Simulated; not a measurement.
# In2RuW2: one candidate structure, part 3 of 3

Aim: relax In2RuW2 from this start, ThCr2Si2 type (I4/mmm, No. 139), and see where it ends.

DFT PBE, scalar-relativistic, plane waves, PAW. Earlier steps stand in the parts before.

**4. The relaxation**

input.yaml

```yaml
crystal:
  lattice:
    - [-1.8662806951, 1.8662806951, 7.0995680833]
    - [1.8662806951, -1.8662806951, 7.0995680833]
    - [1.8662806951, 1.8662806951, -7.0995680833]
  atoms:
    - { symbol: In, position: [0.25, 0.75, 0.5] }
    - { symbol: In, position: [0.75, 0.25, 0.5] }
    - { symbol: Ru, position: [0.0, 0.0, 0.0] }
    - { symbol: W, position: [0.5829127107, 0.5829127107, 0.0] }
    - { symbol: W, position: [0.4170872893, 0.4170872893, 0.0] }
basis:
  ecutwfc: 420
kpoints:
  mp_grid: { grid: [14, 14, 14] }
hamiltonian:
  xc: pbe
scf:
  occupations: { method: gaussian, width: 0.1 }
output:
  forces: true
  stress: true
  eigenvalues: true
relax:
  adjacent_minimum: "off"
  f_tol: 0.01
  max_steps: 80
  cell: { stress_tol: 0.05 }
```

Launch:

```
dft run input.yaml --threads 1 --pin off --max-ram 2560MiB --backend cpu --events-out ev --progress --plain --runs-dir out
```

What it wrote:

```text
Warning: RAYON_NUM_THREADS=1 ignored (pool sized by the plan → 1); use --threads N
basis.fft_grid_basis auto: the FFT boxes are laid along the combinations [[1, 0, 1], [0, 1, 1], [0, 0, 1]] of the cell's own vectors, 3.733, 3.733 and 7.574 Å long. The dense box has 25×25×54 points. Along the cell's own vectors, as sized, it would have 54×54×54, 4.67 times as many. Of the 16 symmetry operations that the crystal satisfies within crystal.symmetry.tolerance (time reversal apart; of a slab, those that keep its plane) the dense box along the cell's own vectors carries 16, and the one as laid loses 12 of those. basis.fft_grid_basis: typed keeps the cell's own vectors: state it where this run's energies or levels are differenced outside the engine with another run's, or held beside a run that keeps those vectors.
Engine: dft, x86_64-unknown-linux-gnu
Pseudopotentials: kind: paw
Pseudopotential: In, paw, valence charge 13, recommended cutoff 420 eV (normal), In.paw
Pseudopotential: Ru, paw, valence charge 16, recommended cutoff 420 eV (normal), Ru.paw
Pseudopotential: W, paw, valence charge 14, recommended cutoff 420 eV (normal), W.paw
Functional definition: PBE
  parameter kappa = 0.804
  parameter beta = 0.06672455060314922
  exchange = pbe_x(kappa = kappa, mu = beta*pi^2/3)
  correlation = pbe_c(beta = beta)
Crystal: 5 atoms, lattice volume = 98.911 Å³
Basis set: ecut = 420 eV, 1947 PW (Γ), FFT grids on a1+a3, a2+a3, a3, exchange–correlation on 50×50×108 points (8 copies of the dense FFT grid, shifted against one another)
Bands: 42, of which v1, the nominal top of the filled ones, is band 35 counted from 1 (34 counted from 0)
Symmetry: 16 space group operations
Space group: I4/mmm (ITA 139), of the structure as read, at distance tolerance 4.6e-5 Å
k-points: 244 of 2744
Non-local potential: In, projectors of the file, l = 0: 2, l = 1: 2, l = 2: 2, l = 3: 2
Non-local potential: Ru, projectors of the file, l = 0: 3, l = 1: 2, l = 2: 2, l = 3: 1
Non-local potential: W, projectors of the file, l = 0: 3, l = 1: 2, l = 2: 2, l = 3: 1
PAW form: soft (Blöchl's): semilocal exchange-correlation on the pseudo side does not see the compensation charge
PAW one-centre angular grid: In, 590 points (default); XC on 64 Gauss nodes
PAW one-centre angular grid: Ru, 590 points (default); XC on 64 Gauss nodes
PAW one-centre angular grid: W, 590 points (default); XC on 64 Gauss nodes
Initial density: superposition of atomic densities (neutral atoms: chi_scale 0, normalization atom), corrected by the library's trained network
Initial wavefunctions: pseudopotential atomic-orbital guess
Functional: x = pbe(κ = 0.804, μ = 0.2195149727645171), c = pbe(β = 0.06672455060314922)
SCF iter   1: F=—  HF=-37838.036963 eV  |F-HF|=—  |Δ(HF+E_count)|=         —  Δρ=1.40e-2  dr2=4.21e-1  ethr=1.77e-3  ⟨swp⟩=6.1  Hψ=39681  notcnv=0
preconditioner: auto → Kerker (q_TF=auto, 2.576 Å⁻¹)  [metal: Δε(μ)=0.004 eV  Ē_g=9.753 eV  σ=0.100 eV  W_gap=0.02  n_scr=32 (ndim 8)  ℏωp=25.3 eV  f_vac=0.000  D(μ)=5.63/eV (n_scr^D=50)]
SCF iter   2: F=—  HF=-37838.012897 eV  |F-HF|=—  |Δ(HF+E_count)|=   2.41e-2  Δρ=6.96e-3  dr2=1.27e-1  ethr=6.01e-4  ⟨swp⟩=1.0  Hψ=12200  notcnv=0
SCF iter   3: F=—  HF=-37838.002641 eV  |F-HF|=—  |Δ(HF+E_count)|=   1.03e-2  Δρ=1.14e-3  dr2=3.58e-3  ethr=1.81e-4  ⟨swp⟩=1.1  Hψ=9974  notcnv=0  defer=4
SCF iter   4: F=—  HF=-37838.002395 eV  |F-HF|=—  |Δ(HF+E_count)|=   2.47e-4  Δρ=3.98e-4  dr2=4.26e-4  ethr=5.11e-6  ⟨swp⟩=1.8  Hψ=10668  notcnv=0  defer=4
SCF iter   5: F=—  HF=-37838.002353 eV  |F-HF|=—  |Δ(HF+E_count)|=   4.19e-5  Δρ=1.05e-4  dr2=1.84e-5  ethr=6.08e-7  ⟨swp⟩=2.0  Hψ=11776  notcnv=0  defer=4
SCF iter   6: F=—  HF=-37838.002423 eV  |F-HF|=—  |Δ(HF+E_count)|=   7.03e-5  Δρ=2.84e-5  dr2=1.16e-6  ethr=2.62e-8  ⟨swp⟩=2.0  Hψ=13793  notcnv=0  defer=11
SCF iter   7: F=-37838.002423 eV  HF=-37838.002423 eV  |F-HF|=4.06e-8  |Δ(HF+E_count)|=   4.55e-8  Δρ=7.78e-6  dr2=9.87e-8  ethr=1.43e-10  ⟨swp⟩=9.0  Hψ=46674  notcnv=0
SCF 1 converged in 7 iterations: F = -37838.002423 eV  dr2 = 9.87e-8
relax step   1: F+E_penalty+E_count = -37838.00242295 eV  Δ(F+E_penalty+E_count) = +0.000e0 eV  max|allowed force component| = 1.449e-2 eV/Å  Δτ_max = 0.0000 Å  P = +0.019 GPa  Ω = 98.911 Å³  (7 SCF iters, dr2 threshold 1.00e-7 eV, accepted)
Crystal: 5 atoms, lattice volume = 98.831 Å³
Basis set: ecut = 420 eV, 1955 PW (Γ), FFT grids on a1+a3, a2+a3, a3, exchange–correlation on 50×50×108 points (8 copies of the dense FFT grid, shifted against one another)
Initial density: handed on by an earlier stage of this run
Initial wavefunctions: those handed on with the density
iter 1 solved again at ethr=1.96e-7 eV; its pass at ethr=3.10e-3 eV (dr2=1.37e-4 eV) is discarded
SCF iter   1: F=—  HF=-37838.002414 eV  |F-HF|=—  |Δ(HF+E_count)|=         —  Δρ=2.95e-4  dr2=1.12e-4  ethr=1.96e-7  ⟨swp⟩=3.0  Hψ=45247  notcnv=0
preconditioner: auto → Kerker (q_TF=auto, 2.576 Å⁻¹)  [metal: Δε(μ)=0.002 eV  Ē_g=9.694 eV  σ=0.100 eV  W_gap=0.01  n_scr=32 (ndim 8)  ℏωp=25.3 eV  f_vac=0.000  D(μ)=6.10/eV (n_scr^D=50)]
SCF iter   2: F=—  HF=-37838.002407 eV  |F-HF|=—  |Δ(HF+E_count)|=   6.97e-6  Δρ=1.66e-4  dr2=3.82e-5  ethr=1.59e-7  ⟨swp⟩=1.0  Hψ=10248  notcnv=0
SCF iter   3: F=—  HF=-37838.002469 eV  |F-HF|=—  |Δ(HF+E_count)|=   6.19e-5  Δρ=2.60e-5  dr2=1.27e-6  ethr=5.46e-8  ⟨swp⟩=1.4  Hψ=10565  notcnv=0
SCF iter   4: F=—  HF=-37838.002465 eV  |F-HF|=—  |Δ(HF+E_count)|=   4.02e-6  Δρ=8.22e-6  dr2=7.39e-8  ethr=1.82e-9  ⟨swp⟩=2.4  Hψ=16097  notcnv=0
iter 5 did not close the SCF: its close was put off for the readings that it lacked (scf_convergence_deferred on its scf_iter line)
SCF iter   5: F=-37838.002465 eV  HF=-37838.002465 eV  |F-HF|=3.44e-9  |Δ(HF+E_count)|=   1.45e-8  Δρ=2.44e-6  dr2=6.83e-9  ethr=1.06e-10  ⟨swp⟩=2.0  Hψ=17026  notcnv=0
SCF iter   6: F=-37838.002465 eV  HF=-37838.002465 eV  |F-HF|=2.91e-10  |Δ(HF+E_count)|=  2.04e-10  Δρ=5.36e-7  dr2=5.46e-10  ethr=9.75e-12  ⟨swp⟩=2.3  Hψ=35178  notcnv=0
SCF 2 converged in 6 iterations: F = -37838.002465 eV  dr2 = 5.46e-10
relax step   2: F+E_penalty+E_count = -37838.00246502 eV  Δ(F+E_penalty+E_count) = -4.207e-5 eV  max|allowed force component| = 4.064e-3 eV/Å  Δτ_max = 0.0026 Å  P = +0.054 GPa  Ω = 98.831 Å³  energy of the carried Pulay correction = +3.114e-5 eV  (6 SCF iters, dr2 threshold 1.63e-8 eV, accepted)
Crystal: 5 atoms, lattice volume = 98.915 Å³
iter 1 solved again at ethr=1.61e-7 eV; its pass at ethr=3.10e-3 eV (dr2=1.13e-4 eV) is discarded
SCF iter   1: F=—  HF=-37838.002418 eV  |F-HF|=—  |Δ(HF+E_count)|=         —  Δρ=2.20e-4  dr2=1.10e-4  ethr=1.61e-7  ⟨swp⟩=2.0  Hψ=44248  notcnv=0
preconditioner: auto → Kerker (q_TF=auto, 2.576 Å⁻¹)  [metal: Δε(μ)=0.004 eV  Ē_g=9.694 eV  σ=0.100 eV  W_gap=0.02  n_scr=32 (ndim 8)  ℏωp=25.3 eV  f_vac=0.000  D(μ)=6.11/eV (n_scr^D=50)]
SCF iter   2: F=—  HF=-37838.002418 eV  |F-HF|=—  |Δ(HF+E_count)|=   5.38e-7  Δρ=1.09e-4  dr2=2.95e-5  ethr=1.56e-7  ⟨swp⟩=1.0  Hψ=10248  notcnv=0
SCF iter   3: F=—  HF=-37838.002480 eV  |F-HF|=—  |Δ(HF+E_count)|=   6.17e-5  Δρ=2.03e-5  dr2=9.62e-7  ethr=4.22e-8  ⟨swp⟩=1.0  Hψ=10248  notcnv=0
iter 4 did not close the SCF: its close was put off for the readings that it lacked (scf_convergence_deferred on its scf_iter line)
SCF iter   4: F=-37838.002480 eV  HF=-37838.002480 eV  |F-HF|=1.15e-8  |Δ(HF+E_count)|=   1.84e-7  Δρ=4.96e-6  dr2=2.44e-8  ethr=1.37e-9  ⟨swp⟩=2.0  Hψ=11289  notcnv=0
iter 5 did not close the SCF: its close was put off for the readings that it lacked (scf_convergence_deferred on its scf_iter line)
SCF iter   5: F=-37838.002480 eV  HF=-37838.002480 eV  |F-HF|=1.34e-9  |Δ(HF+E_count)|=   7.41e-9  Δρ=1.55e-6  dr2=2.38e-9  ethr=3.48e-11  ⟨swp⟩=2.0  Hψ=18789  notcnv=0
SCF iter   6: F=-37838.002480 eV  HF=-37838.002480 eV  |F-HF|=2.91e-11  |Δ(HF+E_count)|=  1.31e-10  Δρ=3.97e-7  dr2=1.38e-10  ethr=3.40e-12  ⟨swp⟩=2.0  Hψ=28472  notcnv=0
SCF 3 converged in 6 iterations: F = -37838.002480 eV  dr2 = 1.38e-10
relax step   3: F+E_penalty+E_count = -37838.00247978 eV  Δ(F+E_penalty+E_count) = -1.476e-5 eV  max|allowed force component| = 6.291e-3 eV/Å  Δτ_max = 0.0011 Å  P = -0.037 GPa  Ω = 98.915 Å³  energy of the carried Pulay correction = -1.560e-6 eV  (6 SCF iters, dr2 threshold 5.77e-8 eV, accepted)
[... 16 lines left out ...]
relax step   4: F+E_penalty+E_count = -37838.00249257 eV  Δ(F+E_penalty+E_count) = -1.279e-5 eV  max|allowed force component| = 6.293e-3 eV/Å  Δτ_max = 0.0000 Å  P = -0.037 GPa  Ω = 98.915 Å³  stress off target by 5.62e-2 GPa  SCF on the basis re-selected at this cell (its energy is not comparable with the rows above)  (7 SCF iters)
[... 13 lines left out ...]
relax step   5: F+E_penalty+E_count = -37838.00250794 eV  Δ(F+E_penalty+E_count) = -1.537e-5 eV  max|allowed force component| = 3.986e-4 eV/Å  Δτ_max = 0.0000 Å  P = +0.013 GPa  Ω = 98.883 Å³  energy of the carried Pulay correction = +1.250e-5 eV  (6 SCF iters, dr2 threshold 7.89e-9 eV, accepted)
iter 1 solved again at ethr=4.06e-8 eV; its pass at ethr=3.10e-3 eV (dr2=2.84e-5 eV) is discarded
SCF iter   1: F=—  HF=-37838.002427 eV  |F-HF|=—  |Δ(HF+E_count)|=         —  Δρ=1.06e-6  dr2=2.36e-10  ethr=4.06e-8  ⟨swp⟩=3.3  Hψ=69509  notcnv=0
eigensolver tolerance schedule: the retry pair's looser diagonalisation over-reported the residual by 120266.47 of it (diagonalisation noise at an unbounded share of the residual, at the tolerance the schedule requests for it); recorded, not acted on — ethr = c·dr2/N_el stays at c = 1.0e-1
preconditioner: auto → Kerker (q_TF=auto, 2.576 Å⁻¹)  [metal: Δε(μ)=0.003 eV  Ē_g=9.695 eV  σ=0.100 eV  W_gap=0.02  n_scr=32 (ndim 8)  ℏωp=25.3 eV  f_vac=0.000  D(μ)=6.10/eV (n_scr^D=50)]
SCF iter   2: F=—  HF=-37838.002497 eV  |F-HF|=—  |Δ(HF+E_count)|=   7.08e-5  Δρ=3.30e-7  dr2=3.45e-11  ethr=1.00e-12  ⟨swp⟩=4.0  Hψ=28412  notcnv=0
iter 3 did not close the SCF: its close was put off for the readings that it lacked (scf_convergence_deferred on its scf_iter line)
SCF iter   3: F=-37838.002497 eV  HF=-37838.002497 eV  |F-HF|=7.28e-12  |Δ(HF+E_count)|=  1.46e-11  Δρ=1.63e-7  dr2=8.25e-12  ethr=1.00e-12  ⟨swp⟩=1.0  Hψ=10248  notcnv=0
iter 4 did not close the SCF: its close was put off for the readings that it lacked (scf_convergence_deferred on its scf_iter line)
SCF iter   4: F=-37838.002497 eV  HF=-37838.002497 eV  |F-HF|=0.00e0  |Δ(HF+E_count)|=  7.28e-12  Δρ=2.26e-8  dr2=3.54e-13  ethr=1.00e-12  ⟨swp⟩=1.0  Hψ=10248  notcnv=0
iter 5 did not close the SCF: its close was put off for the readings that it lacked (scf_convergence_deferred on its scf_iter line)
SCF iter   5: F=-37838.002497 eV  HF=-37838.002497 eV  |F-HF|=7.28e-12  |Δ(HF+E_count)|=  7.28e-12  Δρ=4.97e-9  dr2=4.90e-14  ethr=1.00e-12  ⟨swp⟩=1.0  Hψ=10248  notcnv=0
iter 6 did not close the SCF: its close was put off for the readings that it lacked (scf_convergence_deferred on its scf_iter line)
SCF iter   6: F=-37838.002497 eV  HF=-37838.002497 eV  |F-HF|=7.28e-12  |Δ(HF+E_count)|=    0.00e0  Δρ=2.05e-9  dr2=7.67e-15  ethr=1.00e-12  ⟨swp⟩=1.0  Hψ=10248  notcnv=0
SCF iter   7: F=-37838.002497 eV  HF=-37838.002497 eV  |F-HF|=1.46e-11  |Δ(HF+E_count)|=  7.28e-12  Δρ=9.47e-10  dr2=6.57e-16  ethr=1.00e-12  ⟨swp⟩=1.8  Hψ=21919  notcnv=0
SCF 6 converged in 7 iterations: F = -37838.002497 eV  dr2 = 6.57e-16
relax step   6: F+E_penalty+E_count = -37838.00249746 eV  Δ(F+E_penalty+E_count) = +1.048e-5 eV  max|allowed force component| = 3.996e-4 eV/Å  Δτ_max = 0.0000 Å  P = +0.013 GPa  Ω = 98.883 Å³  stress off target by 1.69e-2 GPa  SCF on the basis re-selected at this cell (its energy is not comparable with the rows above)  (7 SCF iters)
basis re-selected at this cell: Δ(F+E_penalty+E_count) = +1.048e-5 eV, ΔP = +0.000 GPa vs the last step (what re-selecting the basis moved, of the pressure what is left beyond the Pulay correction that the steps carried, after the strain that the cell walked since its last selection, with what the two solves' SCF thresholds leave and, on support functions, any second-order correction that the steps lacked; it is no measure of the basis error at this ecutwfc). This SCF's stress stands 1.69e-2 GPa from its target on what of the cell is left free (relax.cell.stress_tol is 5.00e-2 GPa) and its largest allowed force component is 4.00e-4 eV/Å (relax.f_tol is 1.00e-2 eV/Å): within both
SCF converged after 7 iterations
Free energy (F): -37838.002497 eV
Harris-Foulkes:  -37838.002497 eV  (|F-HF|=1.46e-11)
Internal energy: -37837.972014 eV  (E = F + TS)
E sigma→0 (E₀):  -37837.987256 eV
Entropy (-TS):   -0.030484 eV (-6.097 meV/atom)
Fermi energy:    15.583889 eV
--- Per-component energies (eV) ---
  E_band       = -434.751303
  E_kinetic    = 1893.415885
  E_local      = -5335.408342  (includes V_loc(G=0)·N_el)
  E_nonlocal   = 1082.109097
  E_hartree    = 1955.801312
  E_xc         = -1151.634848
  E_vxc        = -910.922312  (∫ρ·V_xc dr)
  E_paw        = -28893.854320  (= ΣΔE_a)
  E_vpaw       = -1075.548028  (= ΣTr[D̂ρ^β])
  E_aug_tail   = -0.000225  (compensation charges beyond the density's cutoff)
  E_ewald      = -7388.400572
  E_smearing   = -0.030484  (= −TS)
  E_closure    = -0.000000  (closes the sum)
  Σ components = -37838.002497   (vs F -37838.002497, Δ=0.00e0)
--- Forces (eV/Å), atoms counted from 1 ---
  atom   1  In     0.00000000    -0.00000000     0.00000000
  atom   2  In    -0.00000000    -0.00000000     0.00000000
  atom   3  Ru     0.00000000     0.00000000    -0.00000000
  atom   4  W      0.00000000     0.00000000     0.00039957
  atom   5  W      0.00000000    -0.00000000    -0.00039957
  max |Σ_I F_I| component: 3.47e-18 eV/Å
--- Stress (GPa, compression-positive) ---
        0.016938       0.000000      -0.000000
        0.000000       0.016938      -0.000000
       -0.000000      -0.000000       0.004456
  P = ⅓ Tr σ = 0.0128 GPa (0.128 kbar)
--- Band table (eV; the first three rows and the last of 244) ---
  k-point 0: bands = ["-58.5336", "-58.3696", "-56.7956", "-26.8858", "-26.8858", "-26.5337", "-23.3916", "-22.7818", "-22.7818", "-22.6014", "-22.6014", "-21.8841", "-0.5318", "-0.1428", "0.1906", "0.5530", "0.5530", "1.2222", "1.2222", "1.3146", "1.4131", "1.9395", "5.3421", "10.2912", "10.7428", "11.4751", "12.8422", "12.9630", "13.9405", "13.9405", "14.4074", "14.4074", "14.4093", "15.0260", "15.0260", "15.3809", "15.5196", "16.4119", "16.6364", "18.2166", "19.7067", "19.7067"]
  k-point 1: bands = ["-58.5335", "-58.3695", "-56.7956", "-26.8866", "-26.8855", "-26.5340", "-23.3906", "-22.7856", "-22.7830", "-22.6028", "-22.6020", "-21.8839", "-0.4860", "-0.0997", "0.2298", "0.5449", "0.5871", "1.1770", "1.2258", "1.2929", "1.3834", "1.8590", "5.4503", "10.3883", "10.8422", "11.5598", "12.7219", "12.9843", "13.7724", "13.8843", "14.1211", "14.1607", "14.6432", "14.7283", "15.2463", "15.3875", "15.7836", "16.3903", "16.8701", "17.8906", "19.3886", "19.4796"]
  k-point 2: bands = ["-58.5332", "-58.3694", "-56.7956", "-26.8891", "-26.8853", "-26.5345", "-23.3880", "-22.7950", "-22.7865", "-22.6066", "-22.6042", "-21.8835", "-0.3748", "0.0234", "0.3558", "0.5226", "0.6839", "1.0531", "1.2015", "1.2360", "1.3012", "1.6672", "5.7782", "10.6660", "11.1294", "11.8031", "12.5140", "13.0853", "13.0884", "13.6926", "13.7442", "14.2017", "14.4171", "14.4260", "15.3495", "15.7923", "16.0914", "16.3134", "17.2091", "17.4592", "19.2098", "19.2230"]
  k-point 243: bands = ["-58.5336", "-58.3696", "-56.7956", "-26.8858", "-26.8858", "-26.5337", "-23.3909", "-22.7817", "-22.7817", "-22.6015", "-22.6015", "-21.8850", "-0.5318", "-0.1467", "0.1911", "0.5543", "0.5543", "1.2218", "1.2218", "1.3141", "1.4131", "1.9395", "5.5756", "8.7726", "11.4902", "12.8388", "12.8771", "13.0577", "13.4057", "13.4057", "13.6572", "14.4677", "14.4677", "14.4911", "16.2275", "16.6560", "16.7201", "16.7201", "16.8835", "17.4420", "17.4420", "18.2001"]
--- Relaxed structure (4 steps of the walk, 4 accepted, 2 SCFs on fresh bases) ---
  F+E_penalty+E_count = -37838.00249746 eV   max|allowed force component| = 3.996e-4 eV/Å   (the final SCF, on the basis selected at the relaxed cell)
  cell:  # Å, volume = 98.8827 Å³
    - [-1.8669595297635901, 1.8669595297635901, 7.092353443399271]
    - [1.8669595297635901, -1.8669595297635901, 7.092353443399271]
    - [1.8669595297635901, 1.8669595297635901, -7.092353443399271]
  atoms:
    - { symbol: In, position: [0.25, 0.75, 0.5] }
    - { symbol: In, position: [0.75, 0.25, 0.5] }
    - { symbol: Ru, position: [-6.108552857100273e-21, -6.1085528571002696e-21, 1.599338868716112e-35] }
    - { symbol: W, position: [0.5830162493983855, 0.5830162493983855, 5.173274670407889e-36] }
    - { symbol: W, position: [0.4169837506016142, 0.4169837506016142, 1.3911775170510644e-35] }
```

Wall time 4.4 min (1 thread of Intel Xeon Platinum 8488C (Sapphire Rapids), shared host); peak memory 0.94 GiB.

The steps of the relaxation:

```
step  E - E(step 1) (eV/cell)  largest force component (eV/Å)  pressure (GPa)  volume (Å³)
   1                   0.0000                          0.0145            0.02        98.91
   2                   0.0000                          0.0041            0.05        98.83
   3                  -0.0001                          0.0063           -0.04        98.92
   4                  -0.0001                          0.0063           -0.04        98.92
   5                  -0.0001                          0.0004            0.01        98.88
   6                  -0.0001                          0.0004            0.01        98.88
```

Step 1 is the start. Steps 4, 6 each repeat the geometry before them on a plane-wave basis chosen anew, so the energy can jump there without any move.

Lengths and angles in the start's conventional setting:

|  | before | after | change |
| --- | --- | --- | --- |
| a (Å) | 3.733 | 3.734 | 0.0 % |
| b (Å) | 3.733 | 3.734 | 0.0 % |
| c (Å) | 14.199 | 14.185 | -0.1 % |
| volume (Å³/atom) | 19.78 | 19.78 | 0.0 % |
| shortest distance (Å) | 2.355 | 2.355 | 0.0 % |
| space group (0.01 Å) | I4/mmm | I4/mmm | same |

Forces and stress were held to the start's 16 operations: a distortion of lower symmetry was not tested.

**5. Results**

This closing draws on all 3 parts. Changes of volume or cell count from the first structure of part 1.

Formation energies count from the elements, computed with the same settings in runs not shown here.

```
                          quantity                                                                       value
               cell (conventional)  a = 3.734 Å, b = 3.734 Å, c = 14.185 Å, α = 90.00°, β = 90.00°, γ = 90.00°
                       space group                                                            I4/mmm (No. 139)
                            volume                                                               19.78 Å³/atom
                   gap on the mesh                                                                none (metal)
formation energy from the elements                                                              +1.209 eV/atom
```

**Reading.** The space group stayed I4/mmm, and from the first guess the volume went from 18.31 to 19.78 Å³/atom. The formation energy of +1.21 eV/atom is positive, so the elements lie lower than this structure; another structure of the compound can lie lower. Spin-orbit coupling is left out for W.
